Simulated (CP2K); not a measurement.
**GFN2-xTB run of AlF3 (SMILES [F][Al]([F])[F])**

Aim: the energy change on altering one bond length of AlF3 at GFN2-xTB, from 2 runs. 

The calculation is run with CP2K 2026.2.

2 further runs of the same task are left out: 2 set aside as unsound or not needed.

## Step 1: The system as given

The species is AlF3 (4 atoms), meant as a singlet with charge 0. SMILES: `[F][Al]([F])[F]`. Geometry: a GFN2-xTB relaxation, a rough one for these elements and not checked as a minimum.

Bond lengths: F1–Al2 1.631 Å, Al2–F3 1.631 Å, Al2–F4 1.631 Å. Angles: F1–Al2–F3 120.0°, F1–Al2–F4 120.0°, F3–Al2–F4 120.0°.

## Step 2: Energy and forces at GFN2-xTB

File gas.inp:

```
&GLOBAL
   PROJECT gas
   RUN_TYPE ENERGY_FORCE
   PRINT_LEVEL MEDIUM
&END GLOBAL

&FORCE_EVAL
   METHOD QUICKSTEP
   &DFT
      &QS
         METHOD XTB
         EPS_DEFAULT 1.0E-10
         &XTB
            GFN_TYPE TBLITE
            &TBLITE
               METHOD GFN2
            &END TBLITE
            CHECK_ATOMIC_CHARGES F
         &END XTB
      &END QS
      &POISSON
         PERIODIC NONE
         POISSON_SOLVER ANALYTIC
      &END POISSON
      &SCF
         SCF_GUESS ATOMIC
         EPS_SCF 1.0E-07
         MAX_SCF 150
         ADDED_MOS 2
         &DIAGONALIZATION
            ALGORITHM STANDARD
         &END DIAGONALIZATION
         &MIXING
            METHOD DIRECT_P_MIXING
            ALPHA 0.4
         &END MIXING
      &END SCF
      &PRINT
         &MOMENTS
            PERIODIC F
            REFERENCE COM
            MAX_MOMENT 1
         &END MOMENTS
         &MO ON
            ENERGIES T
            OCCUPATION_NUMBERS T
            NDIGITS 6
            &EACH
               QS_SCF 0
            &END EACH
            ADD_LAST NUMERIC
         &END MO
         &HIRSHFELD OFF
         &END HIRSHFELD
      &END PRINT
   &END DFT
   &SUBSYS
      &CELL
         ABC 14.3 14.1 13.9
         PERIODIC NONE
      &END CELL
      &COORD
         F      8.304115     6.016250     7.904785
         Al     7.450875     6.756050     6.727465
         F      5.995885     6.167830     6.282025
         F      8.052905     8.083750     5.995215
      &END COORD
   &END SUBSYS
   &PRINT
      &FORCES ON
      &END FORCES
   &END PRINT
&END FORCE_EVAL
```

Started as:

```
OMP_NUM_THREADS=1 cp2k.psmp -i gas.inp > gas.out 2>&1
```

What it wrote:

```text
CP2K| version string:                                       CP2K version 2026.2
[...]
 GLOBAL| Method name                                                        CP2K
[...]
 GLOBAL| Run type                                                   ENERGY_FORCE
[...]
                             - Atoms:                                          4
[...]
                             - Spherical basis functions:                     21
[...]
 Number of electrons:                                                         24
[...]
  *** SCF run converged in    13 steps ***
[...]
  Fermi energy:                                                -0.36389421959570
[...]
 TB_DIPOLE| Moment [Debye]         -0.00029747       0.00031138       0.00035982
 TB_DIPOLE| Derivative [a.u.]       0.00000000       0.00000000       0.00000000
[...]
 ENERGY| Total FORCE_EVAL ( QS ) energy [hartree]            -15.502081825067675
 FORCES| Atomic forces [hartree/bohr]
 FORCES|   Atom     x               y               z               |f|
 FORCES|      1  5.48674331E-06 -4.06821730E-06  1.75865137E-05   1.88663777E-05
 FORCES|      2  9.71085566E-06 -1.14800452E-05 -1.58012614E-05   2.18121988E-05
 FORCES|      3 -1.69073487E-05 -1.10199602E-06  5.79403071E-07   1.69531278E-05
 FORCES|      4  1.70974969E-06  1.66502585E-05 -2.36465539E-06   1.69040216E-05
 FORCES| Sum    -4.64343462E-17 -1.58429042E-17 -1.42996102E-17
 FORCES| Total atomic force                                       5.11040602E-17
[...]
```

It took 0.46 s on 1 thread of Arm Neoverse N1, shared host; peak memory 0.14 GiB.

## Step 3: The distorted shape at the same level

File molecule.inp:

```
&GLOBAL
 PROJECT_NAME molecule
 RUN_TYPE ENERGY_FORCE
 PRINT_LEVEL MEDIUM
&END
&FORCE_EVAL
 METHOD Quickstep
 &DFT
  # Quickstep
  &QS
   METHOD XTB
   EPS_DEFAULT 1.0E-10
   &XTB
    GFN_TYPE TBLITE
    &TBLITE
     METHOD GFN2
    &END
    CHECK_ATOMIC_CHARGES F
   &END
  &END
  # no periodic images
  &POISSON
   PERIODIC NONE
   POISSON_SOLVER ANALYTIC
  &END
  # self-consistent field
  &SCF
   SCF_GUESS ATOMIC
   EPS_SCF 1.0E-07
   MAX_SCF 150
   ADDED_MOS 2
   &DIAGONALIZATION
    ALGORITHM STANDARD
   &END
   &MIXING
    METHOD DIRECT_P_MIXING
    ALPHA 0.4
   &END
  &END
  # extra output
  &PRINT
   &MOMENTS
    PERIODIC F
    REFERENCE COM
    MAX_MOMENT 1
   &END
   &MO ON
    ENERGIES T
    OCCUPATION_NUMBERS T
    NDIGITS 6
    &EACH
     QS_SCF 0
    &END
    ADD_LAST NUMERIC
   &END
   &HIRSHFELD OFF
   &END
  &END
 &END
 # structure
 &SUBSYS
  &CELL
   ABC 14.6 14.3 14.3
   PERIODIC NONE
  &END
  &COORD
   F      8.603441     5.986777     8.310828
   Al     7.451549     6.985523     6.721422
   F      5.996559     6.397303     6.275982
   F      8.053579     8.313223     5.989172
  &END
 &END
 # extra output
 &PRINT
  &FORCES ON
  &END
 &END
&END
```

Started as:

```
OMP_NUM_THREADS=1 cp2k.psmp -i molecule.inp > molecule.out 2>&1
```

What it wrote:

```text
CP2K| version string:                                       CP2K version 2026.2
[...]
 GLOBAL| Method name                                                        CP2K
[...]
 GLOBAL| Run type                                                   ENERGY_FORCE
[...]
                             - Atoms:                                          4
[...]
                             - Spherical basis functions:                     21
[...]
 Number of electrons:                                                         24
[...]
  *** SCF run converged in    32 steps ***
[...]
  Fermi energy:                                                -0.41522979520855
[...]
 TB_DIPOLE| Moment [Debye]         -0.85680509       0.74294272      -1.18155262
 TB_DIPOLE| Derivative [a.u.]       0.00000000       0.00000000       0.00000000
[...]
 ENERGY| Total FORCE_EVAL ( QS ) energy [hartree]            -15.441184073044747
 FORCES| Atomic forces [hartree/bohr]
 FORCES|   Atom     x               y               z               |f|
 FORCES|      1 -3.66680405E-02  3.17934125E-02 -5.05898759E-02   7.01049344E-02
 FORCES|      2  3.42171666E-02 -2.96701510E-02  4.71913629E-02   6.54076225E-02
 FORCES|      3  1.95010125E-04 -2.02144362E-03  1.84298584E-03   2.74241865E-03
 FORCES|      4  2.25586384E-03 -1.01817846E-04  1.55552722E-03   2.74207102E-03
 FORCES| Sum    -1.82145965E-17  1.25496401E-17  2.40692882E-17
 FORCES| Total atomic force                                       3.26893810E-17
[...]
```

It took 0.5 s on 1 thread of Arm Neoverse N1, shared host; peak memory 0.14 GiB.

## Step 4: What came out

Level: GFN2-xTB.

```
                                                          quantity         value
                                         first shape: total energy  -15.50208 Eh
            first shape: dipole moment (from atomic charges alone)        0.00 D
                                          first shape: HOMO energy     -14.54 eV
                                          first shape: LUMO energy      -9.01 eV
                                        first shape: HOMO–LUMO gap       5.53 eV
                             first shape: largest force on an atom    0.001 eV/Å
                                     distorted shape: total energy  -15.44118 Eh
        distorted shape: dipole moment (from atomic charges alone)        1.64 D
                                      distorted shape: HOMO energy     -13.18 eV
                                      distorted shape: LUMO energy     -10.40 eV
                                    distorted shape: HOMO–LUMO gap       2.78 eV
                         distorted shape: largest force on an atom    3.605 eV/Å
energy change with the F1–Al2 bond stretched from 1.631 to 2.202 Å      1.657 eV
```

In words: With the F1–Al2 bond stretched from 1.631 to 2.202 Å the energy rises by 1.66 eV (38 kcal/mol). The dipole (distorted shape) comes from point charges on the atoms alone, without atomic dipoles, so it is partial.
